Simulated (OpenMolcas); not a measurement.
# A workflow on Cl

We compute a series of 9 runs (ROHF/def2-SVP, CASSCF(7,4)/def2-SVP, CASPT2(7,4)/def2-SVP, CASPT2[IPEA 0](7,4)/def2-SVP, SC-NEVPT2(7,4)/def2-SVP, PC-NEVPT2(7,4)/def2-SVP, MC-PDFT[tPBE](7,4)/def2-SVP, MC-PDFT[ftPBE](7,4)/def2-SVP, and more) of Cl. 

Program for the calculation: OpenMolcas 26.06.

86 further runs of the same task are left out: 86 set aside as unsound or not needed.

**1. A single-point energy at ROHF/def2-SVP (run 1)**

The input, mol.xyz:

```xyz
1

Cl     0.000000     0.000000     0.000000
```

The input, step1.input:

```
* Cl Hartree-Fock
&GATEWAY
BasLib = $CurrDir
Coord = mol.xyz
Basis = def2-SVP
Group = NoSym
&SEWARD
&SCF
UHF
Spin = 2
PrOrbitals = 1
&RASSCF
FileOrb = $Project.UnaOrb
Spin = 2
Nactel = 1 0 0
Inactive = 8
Ras2 = 1
OutOrbitals = Canonical
OrbListing = NoCore
```

The basis set def2-SVP is read from a file made from the Basis Set Exchange's data (not shown).

Started as:

```bash
export MOLCAS_MEM=1860
pymolcas step1.input > step1.log
```

Log:

```text
--- Start Module: gateway ---
[...]
--- Stop Module: gateway /rc=_RC_ALL_IS_WELL_ ---
[...]
      Basis functions           18
[...]
--- Start Module: scf ---
[...]
       Convergence after   7 Iterations
[...]
::    Total SCF energy                               -459.3193033189
[...]
      Total spin, S                                     0.5027009088
[...]
--- Stop Module: scf /rc=_RC_ALL_IS_WELL_ ---
--- Start Module: rasscf ---
[...]
      Number of active orbitals                  1
[...]
      Spin quantum number                      0.5
[...]
      Active orbitals                            1
[...]
      Number of CSFs                             1
[...]
      Number of root(s) required                 1
[...]
      Convergence after  6 iterations
[...]
      printout of CI-coefficients larger than  0.05 for root  1
      energy=    -459.315408
      conf/sym  1     Coeff  Weight
             1  u   1.00000 1.00000
      Natural orbitals and occupation numbers for root  1
      sym 1:   1.000000
      ************************************************************************************************************************
      *                                                    Final results                                                     *
[...]
::    RASSCF root number  1 Total energy:   -459.31540775
[...]
      Total electronic charge=   17.000000
      Total            charge=   -0.000000
[...]
      Dipole Moment (debye):
      Origin of the operator (angstrom)=    0.0000    0.0000    0.0000
                   X=  6.8891E-16               Y= -4.4111E-16               Z=  6.7724E-16           Total=  1.0620E-15
      Quadrupole Moment (debye*angstrom):
[...]
--- Stop Module: rasscf /rc=_RC_ALL_IS_WELL_ ---
[...]
```

It took 2.8 s on 1 thread of Intel Xeon Platinum 8259CL at 2.50GHz (Skylake/Cascade Lake), shared host; peak memory 0.37 GiB.

**2. The Cl atom: a single-point energy at CASSCF(7,4)/def2-SVP (run 2)**

mol.xyz is that of step 1.

The input, step2.input:

```
* Cl CASSCF

&GATEWAY
  BasLib = $CurrDir
  Coord = mol.xyz
  Basis = def2-SVP
  Group = NoSym

&SEWARD

&RASSCF
  FileOrb = $CurrDir/step1.RasOrb
  Spin = 2
  Nactel = 7 0 0
  Inactive = 5
  Ras2 = 4
  OrbListing = NoCore
  OrbAppear = Compact
```

The basis set def2-SVP is read from a file made from the Basis Set Exchange's data (not shown).

Run the same way, it converges to -459.31541 Eh (log not shown).

Runs 3 to 6 aren't shown in full; the table further down has their settings and results.

**3. The Cl atom: a single-point energy at MC-PDFT[tPBE](7,4)/def2-SVP (run 7)**

mol.xyz is that of step 2.

The input, step7.inp:

```
* Cl MC-PDFT

&GATEWAY
 BasLib=$CurrDir
 Coord=mol.xyz
 Basis=def2-SVP
 Group=NoSym

&SEWARD

&RASSCF
 FileOrb=$CurrDir/step2.RasOrb
 Spin=2
 Nactel=7 0 0
 Inactive=5
 Ras2=4
 OrbListing=NoCore
 OrbAppear=Compact

&MCPDFT
 KSDFT=T:PBE
```

The basis set def2-SVP is read from a file made from the Basis Set Exchange's data (not shown).

Run the same way, it converges to -459.78831 Eh (log not shown).

Run 8 isn't shown in full; the table further down has it.

**4. The Cl atom: the energy at MRCI(7,4)/def2-SVP (run 9)**

mol.xyz is that of step 3.

The input, step9.inp:

```
&GATEWAY
BASLIB=$CurrDir
COORD=mol.xyz
BASIS=def2-SVP
GROUP=NoSym
&SEWARD
&RASSCF
FILEORB=$CurrDir/step2.RasOrb
SPIN=2
NACTEL=7 0 0
INACTIVE=5
RAS2=4
ORBLISTING=NoCore
ORBAPPEAR=Compact
&MOTRA
LUMORB
FROZEN=5
&GUGA
ELECTRONS=7
SPIN=2
INACTIVE=0
ACTIVE=4
CIALL=1
&MRCI
SDCI
```

The basis set def2-SVP is read from a file made from the Basis Set Exchange's data (not shown).

Run the same way, it converges to -459.44160 Eh (log not shown).

**5. Overview of the runs**

```
run                         level   active rule  inactive  energy (Eh)  dipole moment (D) of the reference  wall time
  1                 ROHF/def2-SVP             –         –  -459.315408                                0.00      2.8 s
  2          CASSCF(7,4)/def2-SVP  full valence         5  -459.315408                                0.00      2.2 s
  3          CASPT2(7,4)/def2-SVP  full valence         5  -459.429496                                0.00      2.2 s
  4  CASPT2[IPEA 0](7,4)/def2-SVP  full valence         5  -459.432738                                0.00      2.4 s
  5       SC-NEVPT2(7,4)/def2-SVP  full valence         5  -459.416122                                0.00      2.2 s
  6       PC-NEVPT2(7,4)/def2-SVP  full valence         5  -459.416634                                0.00      2.3 s
  7   MC-PDFT[tPBE](7,4)/def2-SVP  full valence         5  -459.788308                                0.00      2.7 s
  8  MC-PDFT[ftPBE](7,4)/def2-SVP  full valence         5  -459.877907                                0.00      2.6 s
  9            MRCI(7,4)/def2-SVP  full valence         5  -459.441601                                0.00      2.9 s
```

**6. Results**

```
                                      quantity          value
                  Cl atom, run 9: total energy  -459.44160 Eh
Cl atom, run 9: dipole moment (CASSCF density)         0.00 D
```

In words: Below the ROHF energy at the same shape and in the same basis (def2-SVP): CASSCF(7,4) +0.0 mEh; CASPT2(7,4) -114.1 mEh; CASPT2[IPEA 0](7,4) -117.3 mEh; SC-NEVPT2(7,4) -100.7 mEh; PC-NEVPT2(7,4) -101.2 mEh; MRCI(7,4) -126.2 mEh. Active-space methods hold only the correlation inside their space unless a perturbation or CI step follows. All runs together took 22 s, the longest 2.9 s.
